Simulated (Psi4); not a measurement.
# U-wB97X-V/6-31G(d) (spherical functions) run of C2HF2Ge (SMILES C#[C][Ge]([F])[F]), part 2 of 2

Psi4 1.11.

### 3 The singlet cation

Contents of run.py:

```python
import numpy as np
from ase.calculators.psi4 import Psi4
from ase import Atoms

mol = Atoms(['C', 'C', 'Ge', 'F', 'F', 'H'], positions=[
    [-0.190100, 0.518400, 1.692900],
    [-0.131400, 0.204200, 0.530300],
    [-0.289600, -0.139700, -1.323100],
    [-0.276600, -1.850600, -1.565100],
    [1.142900, 0.424100, -2.108200],
    [-0.213200, 0.779700, 2.727000],
])
calc = Psi4(atoms=mol, method='wb97x-v', basis='6-31G*', memory='2200MB', num_threads=1, charge=1, multiplicity=1, label='psi4-calc')
calc.psi4.set_options({'puream': True, 'e_convergence': 1e-09, 'd_convergence': 1e-08, 'scf_type': 'pk', 'dft_radial_points': 99, 'dft_spherical_points': 590})
mol.calc = calc

print(f'energy: {mol.get_potential_energy():.6f} eV')
```

Launch:

```sh
$ python run.py
```

psi4-calc.dat:

```text
=> Loading Basis Set <=

    Name: 6-31G*
    Role: ORBITAL
    Keyword: BASIS

         ---------------------------------------------------------
                                   SCF
                              RKS Reference
                        1 Threads,   2098 MiB Core
         ---------------------------------------------------------

  ==> Geometry <==

    Molecular point group: c1
    Full point group: C1

    Geometry (in Angstrom), charge = 1, multiplicity = 1:

       Center              X                  Y                   Z               Mass
    ------------   -----------------  -----------------  -----------------  -----------------
         C           -0.124209392709     0.722678577189     2.701951592681    12.000000000000
         C           -0.065509392709     0.408478577189     1.539351592681    12.000000000000
         GE          -0.223709392709     0.064578577189    -0.314048407319    73.921177761000
         F           -0.210709392709    -1.646321422811    -0.556048407319    18.998403162730
         F            1.208790607291     0.628378577189    -1.099148407319    18.998403162730
         H           -0.147309392709     0.983978577189     3.736051592681     1.007825032230

  Running in c1 symmetry.

  Rotational constants: A =      0.19486  B =      0.08590  C =      0.06692 [cm^-1]
  Rotational constants: A =   5841.62334  B =   2575.28788  C =   2006.14009 [MHz]
  Nuclear repulsion =  338.439495053189944

  Charge       = 1
  Multiplicity = 1
  Electrons    = 62
  Nalpha       = 31
  Nbeta        = 31

  ==> Algorithm <==

  SCF Algorithm Type is PK.
  DIIS enabled.
  MOM disabled.
  Fractional occupation disabled.
  Guess Type is SAD.
  Energy threshold   = 1.00e-09
  Density threshold  = 1.00e-08
  Integral threshold = 1.00e-12

  ==> Primary Basis <==

  Basis Set: 6-31G*
    Blend: 6-31G*
    Number of shells: 38
    Number of basis functions: 90
    Number of Cartesian functions: 97
    Spherical Harmonics?: true
    Max angular momentum: 2

  ==> DFT Potential <==

   => LibXC <=

    Version 7.1.2

   => Composite Functional: WB97X-V <=

    wB97X-V Hyb-GGA Exchange-Correlation Functional

    Deriv               =              1
    GGA                 =           TRUE
    Meta                =          FALSE

    Exchange Hybrid     =           TRUE
    MP2 Hybrid          =          FALSE

   => Exchange-Correlation Functionals <=

    1.0000   wB97X-V range-separated functional

   => Exact (HF) Exchange <=

    0.8330            HF,LR [omega = 0.3000]
    0.1670               HF

   => LibXC Density Thresholds  <==

    XC_HYB_GGA_XC_WB97X_V:  1.00E-14

   => VV10 Non-Local Parameters <=

    VV10 B              =     6.0000E+00
    VV10 C              =     1.0000E-02

   => Molecular Quadrature <=

    Radial Scheme          =       TREUTLER
    Pruning Scheme         =           NONE
    Nuclear Scheme         =       TREUTLER

    Blocking Scheme        =         OCTREE
    BS radius alpha        =              1
    Pruning alpha          =              1
    Radial Points          =             99
    Spherical Points       =            590
    Total Points           =         335867
    Total Blocks           =           2484
    Max Points             =            256
    Max Functions          =             87
    Weights Tolerance      =       1.00E-15

  ==> Integral Setup <==

  Using in-core PK algorithm.
   Calculation information:
      Number of atoms:                   6
      Number of AO shells:              38
      Number of primitives:            107
      Number of atomic orbitals:        97
      Number of basis functions:        90

      Integral cutoff                 1.00e-12
      Number of threads:                 1

  Performing in-core PK
  Using 25159680 doubles for integral storage.
  We computed 225066 shell quartets total.
  Whereas there are 274911 unique shell quartets.

  Computing range-separated integrals for PK
  We computed 225066 wK shell quartets total.
  Whereas there are 274911 wK unique shell quartets.

  ==> DiskJK: Disk-Based J/K Matrices <==

    J tasked:                  Yes
    K tasked:                  Yes
    wK tasked:                 Yes
    Omega:               3.000E-01
    Memory [MiB]:              981
    Schwarz Cutoff:          1E-12

  Cached 100.0% of DFT collocation blocks in 0.578 [GiB].

  Minimum eigenvalue in the overlap matrix is 9.1600700616E-04.
  Reciprocal condition number of the overlap matrix is 2.2794832174E-04.
    Using symmetric orthogonalization.

  ==> Pre-Iterations <==

  SCF Guess: Superposition of Atomic Densities via on-the-fly atomic UHF (no occupation information).

   -------------------------
    Irrep   Nso     Nmo
   -------------------------
     A         90      90
   -------------------------
    Total      90      90
   -------------------------

  ==> Iterations <==

                        Total Energy        Delta E     RMS |[F,P]|

   @RKS iter SAD: -2348.61136504909655   -2.34861e+03   0.00000e+00
   @RKS iter   1: -2351.40308973416450   -2.79172e+00   2.89889e-02 ADIIS/DIIS
   @RKS iter   2: -2351.21105734732282    1.92032e-01   3.40777e-02 ADIIS/DIIS
   @RKS iter   3: -2352.51907663314569   -1.30802e+00   1.19963e-03 ADIIS/DIIS
   @RKS iter   4: -2352.52057288223887   -1.49625e-03   1.14746e-03 ADIIS/DIIS
   @RKS iter   5: -2352.52419154405243   -3.61866e-03   1.33869e-04 ADIIS/DIIS
   @RKS iter   6: -2352.52428070587212   -8.91618e-05   5.50924e-05 DIIS
   @RKS iter   7: -2352.52430358285665   -2.28770e-05   2.54631e-05 DIIS
   @RKS iter   8: -2352.52430845623985   -4.87338e-06   8.07950e-06 DIIS
   @RKS iter   9: -2352.52431048957533   -2.03334e-06   4.20387e-06 DIIS
   @RKS iter  10: -2352.52431110863563   -6.19060e-07   1.31674e-06 DIIS
   @RKS iter  11: -2352.52431119011544   -8.14798e-08   4.46077e-07 DIIS
   @RKS iter  12: -2352.52431119738640   -7.27096e-09   1.00978e-07 DIIS
   @RKS iter  13: -2352.52431119764924   -2.62844e-10   3.33409e-08 DIIS
   @RKS iter  14: -2352.52431119765970   -1.04592e-11   1.51586e-08 DIIS
   @RKS iter  15: -2352.52431119766425   -4.54747e-12   6.16046e-09 DIIS
  Energy and wave function converged.

  ==> Post-Iterations <==

   Electrons on quadrature grid:
      Ntotal   =   61.9999941329 ; deviation = -5.867e-06

    Orbital Energies [Eh]
    ---------------------

    Doubly Occupied:

       1A   -398.935999     2A    -50.212646     3A    -44.730105
       4A    -44.726672     5A    -44.726086     6A    -25.019148
       7A    -25.019119     8A    -10.556439     9A    -10.541360
      10A     -6.719626    11A     -4.896406    12A     -4.888437
      13A     -4.885932    14A     -1.709108    15A     -1.704970
      16A     -1.698817    17A     -1.695216    18A     -1.692322
      19A     -1.537635    20A     -1.513327    21A     -1.129262
      22A     -0.962345    23A     -0.878205    24A     -0.814012
      25A     -0.812481    26A     -0.783546    27A     -0.753655
      28A     -0.748977    29A     -0.746081    30A     -0.636747
      31A     -0.636204

    Virtual:

      32A     -0.362433    33A     -0.166880    34A     -0.150297
      35A     -0.050173    36A     -0.042361    37A     -0.036829
      38A      0.004533    39A      0.040427    40A      0.061809
      41A      0.106219    42A      0.107175    43A      0.345780
      44A      0.353084    45A      0.355850    46A      0.368354
      47A      0.467919    48A      0.468851    49A      0.541034
      50A      0.577341    51A      0.626570    52A      0.634375
      53A      0.671733    54A      0.756043    55A      0.866801
      56A      1.072910    57A      1.149056    58A      1.152012
      59A      1.184633    60A      1.227001    61A      1.250225
      62A      1.260512    63A      1.350868    64A      1.397741
      65A      1.401716    66A      1.422057    67A      1.482153
      68A      1.605891    69A      1.691528    70A      1.709150
      71A      1.717046    72A      1.727192    73A      1.729808
      74A      1.742467    75A      1.792493    76A      1.800213
      77A      1.869325    78A      1.877934    79A      2.002850
      80A      2.249586    81A      2.274035    82A      2.361661
      83A      2.401534    84A      2.412195    85A      2.987973
      86A      3.177882    87A      3.194325    88A      3.226400
      89A      3.319708    90A      3.404782

    Final Occupation by Irrep:
              A
    DOCC [    31 ]
    NA   [    31 ]
    NB   [    31 ]

  @RKS Final Energy: -2352.52431119766425

   => Energetics <=

    Nuclear Repulsion Energy =            338.4394950531899440
    One-Electron Energy =               -3932.0284241686631503
    Two-Electron Energy =                1325.1987088407938700
    DFT Exchange-Correlation Energy =     -84.3923471526120323
    Empirical Dispersion Energy =           0.0000000000000000
    VV10 Nonlocal Energy =                  0.2582562296272220
    Total Energy =                      -2352.5243111976642467

Computation Completed

Properties will be evaluated at   0.000000,   0.000000,   0.000000 [a0]

Properties computed using the SCF density matrix

 Multipole Moments:

 ------------------------------------------------------------------------------------
     Multipole            Electronic (a.u.)      Nuclear  (a.u.)        Total (a.u.)
 ------------------------------------------------------------------------------------

 L = 1.  Multiply by 2.5417464519 to convert [e a0] to [Debye]
 Dipole X            :         -2.2263094            1.0174442           -1.2088653
 Dipole Y            :         -0.2291762            1.2773611            1.0481849
 Dipole Z            :         -6.7762024            8.0078096            1.2316072
 Magnitude           :                                                    2.0191342

 ------------------------------------------------------------------------------------

	total time  =        135 seconds =       2.25 minutes
```

Standard output:

```text
energy: -64015.447164 eV
```

Run time: 2.3 min. Hardware: 1 thread of Intel Xeon Platinum 8259CL at 2.50GHz (Skylake/Cascade Lake), shared host; peak memory 1.1 GiB.

### 4 Results

The summary covers parts 1 to 2.

At U-wB97X-V/6-31G* (spherical functions):

```
                                           quantity           value
                      doublet C2HF2Ge: total energy  -2352.88271 Eh
                     doublet C2HF2Ge: dipole moment          2.96 D
doublet C2HF2Ge: HOMO energy (highest over α and β)        -9.56 eV
 doublet C2HF2Ge: LUMO energy (lowest over α and β)        -1.88 eV
                              doublet C2HF2Ge: ⟨S²⟩           0.753
                       singlet cation: total energy  -2352.52431 Eh
                        singlet cation: HOMO energy       -17.31 eV
                        singlet cation: LUMO energy        -9.86 eV
                      singlet cation: HOMO–LUMO gap         7.45 eV
 vertical ionisation energy (to the singlet cation)        9.753 eV
```

What this shows: The vertical ionisation energy comes to 9.75 eV (225 kcal/mol).
